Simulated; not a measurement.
# Sc2Mo: a trial structure relaxed, part 2 of 2

Aim: relax a trial structure of Sc2Mo and see where it ends.

DFT PBE, scalar-relativistic, plane waves, PAW. The steps go on from the part before.

### Step 5. Relaxation on the finer mesh

The end of the coarse run is made exact in the group found at a tolerance of 0.06 Å and reduced to its primitive cell.

The input, input.yaml:

```yaml
crystal:
  lattice:
    - [3.2238408747, 0.0, 0.0]
    - [0.0, 3.2238408747, 0.0]
    - [0.0, 0.0, 6.7896834257]
  atoms:
    - { symbol: Sc, position: [0.5, 0.5, 0.2425864774] }
    - { symbol: Sc, position: [0.5, 0.5, 0.7574135226] }
    - { symbol: Mo, position: [0.0, 0.0, 0.0] }
basis:
  ecutwfc: 420
kpoints:
  mp_grid: { grid: [14, 14, 8] }
hamiltonian:
  xc: pbe
scf:
  occupations: { method: gaussian, width: 0.1 }
output:
  forces: true
  stress: true
  eigenvalues: true
  write_density: true
  write_potential: true
  elf: true
  volumetric_format: npy
relax:
  adjacent_minimum: "off"
  f_tol: 0.01
  max_steps: 80
  cell: { stress_tol: 0.05 }
```

Started as:

```sh
$ dft run input.yaml --threads 1 --pin off --max-ram 2560MiB --backend cpu --events-out ev --progress --plain --runs-dir out
```

What it wrote:

```text
Warning: RAYON_NUM_THREADS=1 ignored (pool sized by the plan → 1); use --threads N
Engine: dft, x86_64-unknown-linux-gnu
Pseudopotentials: kind: paw
Pseudopotential: Sc, paw, valence charge 11, recommended cutoff 420 eV (normal), Sc.paw
Pseudopotential: Mo, paw, valence charge 14, recommended cutoff 420 eV (normal), Mo.paw
Functional definition: PBE
  parameter kappa = 0.804
  parameter beta = 0.06672455060314922
  exchange = pbe_x(kappa = kappa, mu = beta*pi^2/3)
  correlation = pbe_c(beta = beta)
Crystal: 3 atoms, lattice volume = 70.566 Å³
Basis set: ecut = 420 eV, 1399 PW (Γ), exchange–correlation on 48×48×96 points (8 copies of the dense FFT grid, shifted against one another)
Bands: 22, of which v1, the nominal top of the filled ones, is band 18 counted from 1 (17 counted from 0)
Symmetry: 16 space group operations
Space group: P4/mmm (ITA 123), of the structure as read, at distance tolerance 4.1e-5 Å
k-points: 180 of 1568
Non-local potential: Sc, projectors of the file, l = 0: 3, l = 1: 2, l = 2: 3, l = 3: 1
Non-local potential: Mo, projectors of the file, l = 0: 3, l = 1: 2, l = 2: 2, l = 3: 1
PAW form: soft (Blöchl's): semilocal exchange-correlation on the pseudo side does not see the compensation charge
PAW one-centre angular grid: Sc, 590 points (default); XC on 64 Gauss nodes
PAW one-centre angular grid: Mo, 590 points (default); XC on 64 Gauss nodes
Initial density: superposition of atomic densities (neutral atoms: chi_scale 0, normalization atom), corrected by the library's trained network
Initial wavefunctions: pseudopotential atomic-orbital guess
Functional: x = pbe(κ = 0.804, μ = 0.2195149727645171), c = pbe(β = 0.06672455060314922)
SCF iter   1: F=—  HF=-9226.729164 eV  |F-HF|=—  |Δ(HF+E_count)|=         —  Δρ=4.72e-3  dr2=1.98e-2  ethr=1.77e-3  ⟨swp⟩=3.7  Hψ=14096  notcnv=0
preconditioner: auto → Kerker (q_TF=auto, 2.439 Å⁻¹)  [metal: Δε(μ)=0.004 eV  Ē_g=2.661 eV  σ=0.100 eV  W_gap=0.02  n_scr=16 (ndim 8)  ℏωp=15.3 eV  f_vac=0.000  D(μ)=3.99/eV (n_scr^D=38)]
SCF iter   2: F=—  HF=-9226.726778 eV  |F-HF|=—  |Δ(HF+E_count)|=   2.39e-3  Δρ=2.49e-3  dr2=6.39e-3  ethr=5.49e-5  ⟨swp⟩=1.9  Hψ=6013  notcnv=0
SCF iter   3: F=—  HF=-9226.725663 eV  |F-HF|=—  |Δ(HF+E_count)|=   1.11e-3  Δρ=6.58e-4  dr2=5.97e-4  ethr=1.78e-5  ⟨swp⟩=2.0  Hψ=4714  notcnv=0
SCF iter   4: F=—  HF=-9226.725585 eV  |F-HF|=—  |Δ(HF+E_count)|=   7.81e-5  Δρ=1.87e-4  dr2=7.69e-5  ethr=1.66e-6  ⟨swp⟩=2.0  Hψ=4586  notcnv=0
SCF iter   5: F=—  HF=-9226.725607 eV  |F-HF|=—  |Δ(HF+E_count)|=   2.26e-5  Δρ=7.18e-5  dr2=6.61e-6  ethr=2.14e-7  ⟨swp⟩=1.5  Hψ=4051  notcnv=0
SCF iter   6: F=—  HF=-9226.725607 eV  |F-HF|=—  |Δ(HF+E_count)|=   5.12e-8  Δρ=1.82e-5  dr2=2.48e-7  ethr=1.84e-8  ⟨swp⟩=2.0  Hψ=5013  notcnv=0
SCF iter   7: F=-9226.725607 eV  HF=-9226.725607 eV  |F-HF|=7.35e-9  |Δ(HF+E_count)|=   6.02e-8  Δρ=5.45e-6  dr2=3.96e-8  ethr=2.78e-10  ⟨swp⟩=7.7  Hψ=23107  notcnv=0
the search or the solves at the SCF's close seem to have found levels that the self-consistency loop had missed (the run counts 1). By its estimate they hold under 1e-12 electrons; where the run keeps them, the occupations were computed again with them
SCF 1 converged in 7 iterations: F = -9226.725607 eV  dr2 = 3.96e-8
relax step   1: F+E_penalty+E_count = -9226.72560746 eV  Δ(F+E_penalty+E_count) = +0.000e0 eV  max|allowed force component| = 3.100e-2 eV/Å  Δτ_max = 0.0000 Å  P = +0.049 GPa  Ω = 70.566 Å³  (7 SCF iters, dr2 threshold 1.00e-7 eV, accepted)
Crystal: 3 atoms, lattice volume = 70.414 Å³
Initial density: handed on by an earlier stage of this run
Initial wavefunctions: those handed on with the density
iter 1 solved again at ethr=1.50e-4 eV; its pass at ethr=3.10e-3 eV (dr2=5.40e-2 eV) is discarded
SCF iter   1: F=—  HF=-9226.730984 eV  |F-HF|=—  |Δ(HF+E_count)|=         —  Δρ=4.04e-3  dr2=5.33e-2  ethr=1.50e-4  ⟨swp⟩=1.0  Hψ=21413  notcnv=0
preconditioner: auto → Kerker (q_TF=auto, 2.440 Å⁻¹)  [metal: Δε(μ)=0.001 eV  Ē_g=2.648 eV  σ=0.100 eV  W_gap=0.00  n_scr=16 (ndim 8)  ℏωp=15.3 eV  f_vac=0.000  D(μ)=4.28/eV (n_scr^D=38)]
SCF iter   2: F=—  HF=-9226.727612 eV  |F-HF|=—  |Δ(HF+E_count)|=   3.37e-3  Δρ=1.33e-3  dr2=8.16e-3  ethr=1.48e-4  ⟨swp⟩=1.0  Hψ=3960  notcnv=0
SCF iter   3: F=—  HF=-9226.726846 eV  |F-HF|=—  |Δ(HF+E_count)|=   7.66e-4  Δρ=3.49e-4  dr2=6.03e-4  ethr=2.27e-5  ⟨swp⟩=1.1  Hψ=3998  notcnv=0
SCF iter   4: F=—  HF=-9226.726752 eV  |F-HF|=—  |Δ(HF+E_count)|=   9.42e-5  Δρ=9.06e-5  dr2=1.65e-5  ethr=1.68e-6  ⟨swp⟩=2.0  Hψ=4522  notcnv=0
SCF iter   5: F=—  HF=-9226.726761 eV  |F-HF|=—  |Δ(HF+E_count)|=   9.02e-6  Δρ=3.06e-5  dr2=1.35e-6  ethr=4.59e-8  ⟨swp⟩=2.0  Hψ=4775  notcnv=0
SCF iter   6: F=-9226.726761 eV  HF=-9226.726761 eV  |F-HF|=1.79e-8  |Δ(HF+E_count)|=   1.87e-7  Δρ=9.08e-6  dr2=9.65e-8  ethr=8.33e-10  ⟨swp⟩=9.0  Hψ=27294  notcnv=0
SCF 2 converged in 6 iterations: F = -9226.726761 eV  dr2 = 9.65e-8
relax step   2: F+E_penalty+E_count = -9226.72676103 eV  Δ(F+E_penalty+E_count) = -1.154e-3 eV  max|allowed force component| = 1.226e-2 eV/Å  Δτ_max = 0.0092 Å  P = -0.010 GPa  Ω = 70.414 Å³  energy of the carried Pulay correction = +2.689e-5 eV  (6 SCF iters, dr2 threshold 3.00e-7 eV, accepted)
Crystal: 3 atoms, lattice volume = 70.628 Å³
Basis set: ecut = 420 eV, 1407 PW (Γ), exchange–correlation on 48×48×96 points (8 copies of the dense FFT grid, shifted against one another)
iter 1 solved again at ethr=1.59e-5 eV; its pass at ethr=3.10e-3 eV (dr2=5.74e-3 eV) is discarded
SCF iter   1: F=—  HF=-9226.727086 eV  |F-HF|=—  |Δ(HF+E_count)|=         —  Δρ=1.36e-3  dr2=5.94e-3  ethr=1.59e-5  ⟨swp⟩=2.8  Hψ=21481  notcnv=0
preconditioner: auto → Kerker (q_TF=auto, 2.438 Å⁻¹)  [metal: Δε(μ)=0.003 eV  Ē_g=2.686 eV  σ=0.100 eV  W_gap=0.02  n_scr=16 (ndim 8)  ℏωp=15.3 eV  f_vac=0.000  D(μ)=4.10/eV (n_scr^D=38)]
SCF iter   2: F=—  HF=-9226.726711 eV  |F-HF|=—  |Δ(HF+E_count)|=   3.75e-4  Δρ=4.57e-4  dr2=7.92e-4  ethr=1.59e-5  ⟨swp⟩=1.0  Hψ=3961  notcnv=0
SCF iter   3: F=—  HF=-9226.726627 eV  |F-HF|=—  |Δ(HF+E_count)|=   8.41e-5  Δρ=1.37e-4  dr2=7.82e-5  ethr=2.20e-6  ⟨swp⟩=1.1  Hψ=3975  notcnv=0
SCF iter   4: F=—  HF=-9226.726645 eV  |F-HF|=—  |Δ(HF+E_count)|=   1.86e-5  Δρ=4.44e-5  dr2=1.87e-6  ethr=2.17e-7  ⟨swp⟩=1.6  Hψ=4178  notcnv=0
SCF iter   5: F=—  HF=-9226.726648 eV  |F-HF|=—  |Δ(HF+E_count)|=   2.94e-6  Δρ=9.77e-6  dr2=1.38e-7  ethr=5.19e-9  ⟨swp⟩=2.0  Hψ=4990  notcnv=0
SCF iter   6: F=-9226.726648 eV  HF=-9226.726648 eV  |F-HF|=4.57e-9  |Δ(HF+E_count)|=   3.24e-9  Δρ=3.05e-6  dr2=1.04e-8  ethr=2.92e-11  ⟨swp⟩=7.2  Hψ=21655  notcnv=0
SCF 3 converged in 6 iterations: F = -9226.726648 eV  dr2 = 1.04e-8
relax step   3: F+E_penalty+E_count = -9226.72664839 eV  Δ(F+E_penalty+E_count) = +1.126e-4 eV  max|allowed force component| = 2.148e-2 eV/Å  Δτ_max = 0.0071 Å  P = +0.024 GPa  Ω = 70.628 Å³  energy of the carried Pulay correction = -1.086e-5 eV  (6 SCF iters, dr2 threshold 1.05e-8 eV, rejected (line search))
Crystal: 3 atoms, lattice volume = 70.498 Å³
iter 1 solved again at ethr=7.32e-6 eV; its pass at ethr=3.10e-3 eV (dr2=2.63e-3 eV) is discarded
SCF iter   1: F=—  HF=-9226.726992 eV  |F-HF|=—  |Δ(HF+E_count)|=         —  Δρ=9.12e-4  dr2=2.69e-3  ethr=7.32e-6  ⟨swp⟩=1.0  Hψ=18322  notcnv=0
preconditioner: auto → Kerker (q_TF=auto, 2.439 Å⁻¹)  [metal: Δε(μ)=0.004 eV  Ē_g=2.668 eV  σ=0.100 eV  W_gap=0.02  n_scr=16 (ndim 8)  ℏωp=15.3 eV  f_vac=0.000  D(μ)=4.19/eV (n_scr^D=38)]
SCF iter   2: F=—  HF=-9226.726829 eV  |F-HF|=—  |Δ(HF+E_count)|=   1.63e-4  Δρ=3.25e-4  dr2=4.24e-4  ethr=7.32e-6  ⟨swp⟩=1.0  Hψ=3960  notcnv=0
SCF iter   3: F=—  HF=-9226.726792 eV  |F-HF|=—  |Δ(HF+E_count)|=   3.68e-5  Δρ=7.97e-5  dr2=1.84e-5  ethr=1.18e-6  ⟨swp⟩=1.2  Hψ=4014  notcnv=0
SCF iter   4: F=—  HF=-9226.726807 eV  |F-HF|=—  |Δ(HF+E_count)|=   1.54e-5  Δρ=1.43e-5  dr2=4.74e-7  ethr=5.11e-8  ⟨swp⟩=2.1  Hψ=4890  notcnv=0
SCF iter   5: F=—  HF=-9226.726808 eV  |F-HF|=—  |Δ(HF+E_count)|=   4.68e-7  Δρ=4.88e-6  dr2=2.76e-8  ethr=1.32e-9  ⟨swp⟩=1.8  Hψ=4227  notcnv=0
SCF iter   6: F=—  HF=-9226.726808 eV  |F-HF|=—  |Δ(HF+E_count)|=   1.62e-9  Δρ=1.53e-6  dr2=2.99e-9  ethr=7.68e-11  ⟨swp⟩=2.1  Hψ=4773  notcnv=0
SCF iter   7: F=—  HF=-9226.726808 eV  |F-HF|=—  |Δ(HF+E_count)|=  9.82e-11  Δρ=5.63e-7  dr2=2.47e-10  ethr=8.31e-12  ⟨swp⟩=2.3  Hψ=5704  notcnv=0
SCF iter   8: F=-9226.726808 eV  HF=-9226.726808 eV  |F-HF|=5.46e-12  |Δ(HF+E_count)|=  1.27e-11  Δρ=1.79e-7  dr2=2.64e-11  ethr=1.00e-12  ⟨swp⟩=5.3  Hψ=16796  notcnv=0
SCF 4 converged in 8 iterations: F = -9226.726808 eV  dr2 = 2.64e-11
relax step   4: F+E_penalty+E_count = -9226.72680780 eV  Δ(F+E_penalty+E_count) = -4.677e-5 eV  max|allowed force component| = 3.289e-4 eV/Å  Δτ_max = 0.0026 Å  P = -0.001 GPa  Ω = 70.498 Å³  energy of the carried Pulay correction = +1.205e-5 eV  (8 SCF iters, accepted)
Initial wavefunctions: pseudopotential atomic-orbital guess (no wavefunctions were taken with the density)
iter 1 solved again at ethr=1.08e-7 eV; its pass at ethr=3.10e-3 eV (dr2=3.88e-5 eV) is discarded
SCF iter   1: F=—  HF=-9226.726780 eV  |F-HF|=—  |Δ(HF+E_count)|=         —  Δρ=2.49e-5  dr2=2.23e-8  ethr=1.08e-7  ⟨swp⟩=3.4  Hψ=25747  notcnv=0
preconditioner: auto → Kerker (q_TF=auto, 2.439 Å⁻¹)  [metal: Δε(μ)=0.005 eV  Ē_g=2.674 eV  σ=0.100 eV  W_gap=0.03  n_scr=16 (ndim 8)  ℏωp=15.3 eV  f_vac=0.000  D(μ)=4.16/eV (n_scr^D=38)]
SCF iter   2: F=—  HF=-9226.726799 eV  |F-HF|=—  |Δ(HF+E_count)|=   1.95e-5  Δρ=1.26e-5  dr2=5.43e-9  ethr=6.19e-11  ⟨swp⟩=2.2  Hψ=7265  notcnv=0
SCF iter   3: F=—  HF=-9226.726800 eV  |F-HF|=—  |Δ(HF+E_count)|=   5.23e-7  Δρ=1.15e-6  dr2=1.16e-10  ethr=1.51e-11  ⟨swp⟩=2.8  Hψ=7467  notcnv=0
iter 4 did not close the SCF: its close was put off for the readings that it lacked (scf_convergence_deferred on its scf_iter line)
SCF iter   4: F=-9226.726800 eV  HF=-9226.726800 eV  |F-HF|=1.46e-11  |Δ(HF+E_count)|=   3.47e-9  Δρ=1.33e-7  dr2=2.35e-11  ethr=1.00e-12  ⟨swp⟩=1.0  Hψ=3960  notcnv=0
iter 5 did not close the SCF: its close was put off for the readings that it lacked (scf_convergence_deferred on its scf_iter line)
SCF iter   5: F=-9226.726800 eV  HF=-9226.726800 eV  |F-HF|=3.64e-12  |Δ(HF+E_count)|=  1.82e-12  Δρ=4.83e-8  dr2=3.26e-12  ethr=1.00e-12  ⟨swp⟩=1.0  Hψ=3960  notcnv=0
iter 6 did not close the SCF: its close was put off for the readings that it lacked (scf_convergence_deferred on its scf_iter line)
SCF iter   6: F=-9226.726800 eV  HF=-9226.726800 eV  |F-HF|=1.82e-12  |Δ(HF+E_count)|=  1.82e-12  Δρ=2.00e-8  dr2=5.47e-13  ethr=1.00e-12  ⟨swp⟩=1.0  Hψ=3960  notcnv=0
iter 7 did not close the SCF: its close was put off for the readings that it lacked (scf_convergence_deferred on its scf_iter line)
SCF iter   7: F=-9226.726800 eV  HF=-9226.726800 eV  |F-HF|=1.82e-12  |Δ(HF+E_count)|=  1.82e-12  Δρ=5.33e-9  dr2=1.85e-14  ethr=1.00e-12  ⟨swp⟩=1.0  Hψ=3960  notcnv=0
SCF iter   8: F=-9226.726800 eV  HF=-9226.726800 eV  |F-HF|=0.00e0  |Δ(HF+E_count)|=  1.82e-12  Δρ=1.20e-9  dr2=9.85e-16  ethr=1.00e-12  ⟨swp⟩=2.0  Hψ=11342  notcnv=0
SCF 5 converged in 8 iterations: F = -9226.726800 eV  dr2 = 9.85e-16
relax step   5: F+E_penalty+E_count = -9226.72679987 eV  Δ(F+E_penalty+E_count) = +7.931e-6 eV  max|allowed force component| = 3.185e-4 eV/Å  Δτ_max = 0.0000 Å  P = -0.001 GPa  Ω = 70.498 Å³  stress off target by 1.52e-3 GPa  SCF on the basis re-selected at this cell (its energy is not comparable with the rows above)  (8 SCF iters)
basis re-selected at this cell: Δ(F+E_penalty+E_count) = +7.931e-6 eV, ΔP = -0.000 GPa vs the last step (what re-selecting the basis moved, of the pressure what is left beyond the Pulay correction that the steps carried, after the strain that the cell walked since its last selection, with what the two solves' SCF thresholds leave and, on support functions, any second-order correction that the steps lacked; it is no measure of the basis error at this ecutwfc). This SCF's stress stands 1.52e-3 GPa from its target on what of the cell is left free (relax.cell.stress_tol is 5.00e-2 GPa) and its largest allowed force component is 3.19e-4 eV/Å (relax.f_tol is 1.00e-2 eV/Å): within both
SCF converged after 8 iterations
Free energy (F): -9226.726800 eV
Harris-Foulkes:  -9226.726800 eV  (|F-HF|=0.00e0)
Internal energy: -9226.705999 eV  (E = F + TS)
E sigma→0 (E₀):  -9226.716399 eV
Entropy (-TS):   -0.020801 eV (-6.934 meV/atom)
Fermi energy:    10.670940 eV
--- Per-component energies (eV) ---
  E_band       = -488.006962
  E_kinetic    = 964.561744
  E_local      = -3626.125340  (includes V_loc(G=0)·N_el)
  E_nonlocal   = 312.640057
  E_hartree    = 1362.688740
  E_xc         = -391.529351
  E_vxc        = -486.503074  (∫ρ·V_xc dr)
  E_paw        = -5113.493077  (= ΣΔE_a)
  E_vpaw       = -377.957883  (= ΣTr[D̂ρ^β])
  E_aug_tail   = 0.000055  (compensation charges beyond the density's cutoff)
  E_ewald      = -2735.448826
  E_smearing   = -0.020801  (= −TS)
  E_closure    = -0.000000  (closes the sum)
  Σ components = -9226.726800   (vs F -9226.726800, Δ=0.00e0)
--- Forces (eV/Å), atoms counted from 1 ---
  atom   1  Sc     0.00000000     0.00000000     0.00031853
  atom   2  Sc    -0.00000000     0.00000000    -0.00031853
  atom   3  Mo    -0.00000000     0.00000000    -0.00000000
  max |Σ_I F_I| component: 3.00e-29 eV/Å
--- Stress (GPa, compression-positive) ---
       -0.001519      -0.000000       0.000000
       -0.000000      -0.001519       0.000000
        0.000000       0.000000      -0.000190
  P = ⅓ Tr σ = -0.0011 GPa (-0.011 kbar)
--- Band table (eV; the first three rows and the last of 180) ---
  k-point 0: bands = ["-49.3003", "-38.4455", "-38.4368", "-23.4230", "-23.3351", "-23.3351", "-17.2191", "-17.0504", "-16.9526", "-16.9526", "-16.9481", "-16.9481", "5.5537", "7.9427", "8.1112", "8.7526", "10.0198", "11.1390", "11.1390", "11.1671", "11.8908", "12.6025"]
  k-point 1: bands = ["-49.3003", "-38.4451", "-38.4372", "-23.4230", "-23.3351", "-23.3351", "-17.2135", "-17.0561", "-16.9535", "-16.9535", "-16.9472", "-16.9472", "5.6035", "7.8914", "8.1137", "8.5741", "10.2192", "11.1347", "11.1347", "11.1453", "11.8913", "12.6275"]
  k-point 2: bands = ["-49.3003", "-38.4442", "-38.4381", "-23.4230", "-23.3351", "-23.3351", "-17.1980", "-17.0719", "-16.9550", "-16.9550", "-16.9456", "-16.9456", "5.7426", "7.6755", "8.1198", "8.3514", "10.5598", "11.0953", "11.1246", "11.1246", "11.8925", "12.6851"]
  k-point 179: bands = ["-49.2668", "-38.3935", "-38.3893", "-23.5382", "-23.5382", "-23.3765", "-17.1853", "-17.1853", "-17.1535", "-17.1535", "-17.1143", "-17.0693", "8.1071", "8.8745", "9.1453", "9.1453", "10.2232", "11.2724", "11.2724", "12.2244", "12.2244", "12.7641"]
--- Relaxed structure (4 steps of the walk, 3 accepted, 1 SCFs on fresh bases) ---
  F+E_penalty+E_count = -9226.72679987 eV   max|allowed force component| = 3.185e-4 eV/Å   (the final SCF, on the basis selected at the relaxed cell)
  cell:  # Å, volume = 70.4981 Å³
    - [3.2102347196954106, -9.390640040780771e-36, 0.0]
    - [-9.390640040780771e-36, 3.2102347196954106, 0.0]
    - [0.0, 0.0, 6.84075279234686]
  atoms:
    - { symbol: Sc, position: [0.49999999999999994, 0.49999999999999994, 0.24356332901399186] }
    - { symbol: Sc, position: [0.49999999999999994, 0.49999999999999994, 0.7564366709860084] }
    - { symbol: Mo, position: [-1.677082490606863e-34, -9.956704953510133e-36, 0.0] }
```

Wall time 2.9 min (1 thread of AMD EPYC (Zen 3), shared host); peak memory 0.56 GiB.

Step by step:

```
step  E - E(step 1) (eV/cell)  largest force component (eV/Å)  pressure (GPa)  volume (Å³)
   1                   0.0000                          0.0310            0.05        70.57
   2                  -0.0012                          0.0123           -0.01        70.41
   3                  -0.0010                          0.0215            0.02        70.63
   4                  -0.0012                          0.0003            0.00        70.50
   5                  -0.0012                          0.0003            0.00        70.50
```

Step 1 is the start. Step 5 repeats the geometry before it on a plane-wave basis chosen anew for that cell, so its energy need not be comparable with the rows above. Step 3 was tried and not accepted.

|  | before | after | change |
| --- | --- | --- | --- |
| a (Å) | 3.224 | 3.210 | -0.4 % |
| b (Å) | 3.224 | 3.210 | -0.4 % |
| c (Å) | 6.790 | 6.841 | +0.8 % |
| volume (Å³/atom) | 23.52 | 23.50 | -0.1 % |
| shortest distance (Å) | 2.812 | 2.816 | +0.1 % |
| space group (0.01 Å) | P4/mmm | P4/mmm | same |

Forces and stress were held to the start's 16 operations: a distortion of lower symmetry was not tested.

Density in a lattice plane of the grid's cell (edges 3.21 and 6.84 Å, at 0.500 of the third edge), which holds Sc.

Values in e/Å³, 12 rows by 6 columns:
```
0.23 0.22 0.21 0.25 0.21 0.22
0.19 0.24 1.52 3.96 1.52 0.24
0.13 0.26 3.89 7.38 3.89 0.26
0.07 0.12 1.10 2.91 1.10 0.12
0.05 0.06 0.10 0.15 0.10 0.06
0.05 0.05 0.06 0.06 0.06 0.05
0.05 0.06 0.10 0.15 0.10 0.06
0.07 0.12 1.10 2.91 1.10 0.12
0.13 0.26 3.89 7.38 3.89 0.26
0.19 0.24 1.52 3.96 1.52 0.24
0.23 0.22 0.21 0.25 0.21 0.22
0.24 0.22 0.18 0.16 0.18 0.22
```
Columns run along the first of these edges and rows up along the second, over one cell in 6 and 12 even steps from the bottom left corner. Atoms in the plane (fractional): Sc at (0.50, 0.24), Sc at (0.50, 0.76).

ELF in the same plane.

Ten even steps from ' ' (0.06) to '@' (0.72):
```
++++**++--::..::--++**++
####++::....::....::++##
%%**::..++%%@@%%++..::**
**--..++@@%%**%%@@++..--
--..  **@@++  ++@@**  ..
..    ++@@@@##@@@@++    
..    ..++%%@@%%++..    
::..        ..        ..
====--::..      ..::--==
++++====--::::::--====++
====--::..      ..::--==
::..        ..        ..
..    ..++%%@@%%++..    
..    ++@@@@##@@@@++    
--..  **@@++  ++@@**  ..
**--..++@@%%**%%@@++..--
%%**::..++%%@@%%++..::**
####++::....::....::++##
++++**++--::..::--++**++
==++******++==++******++
```
Columns run along the first of these edges and rows up along the second, over one cell in 12 and 20 even steps from the bottom left corner. Atoms in the plane (fractional): Sc at (0.50, 0.24), Sc at (0.50, 0.76).

Both are smooth fields of the valence electrons: close to the nuclei they are not physical.

Maxima of ELF outside the ion cores: 0.61 between the atoms, 1.7 Å from Sc.

### Step 6. Summary of results

The summary covers parts 1 to 2. Changes of volume or cell count from the first structure of part 1.

```
                              quantity                                                                      value
symmetry at the end (tolerance 0.05 Å)                                               space group P4/mmm (No. 123)
                     conventional cell  a = 3.210 Å, b = 3.210 Å, c = 6.841 Å, α = 90.00°, β = 90.00°, γ = 90.00°
                                volume                                                              23.50 Å³/atom
              energy over the elements                                                              +0.31 eV/atom
                       gap on the mesh                                                               none (metal)
```

What this shows: The space group P4/mmm (No. 123) is kept, and the volume per atom grows by 45.0 % from the first guess. With a positive formation energy it can't be a ground state. No finished test with a distortion of lower symmetry is shown, so the end may be a saddle point. Other magnetic orders were not searched.
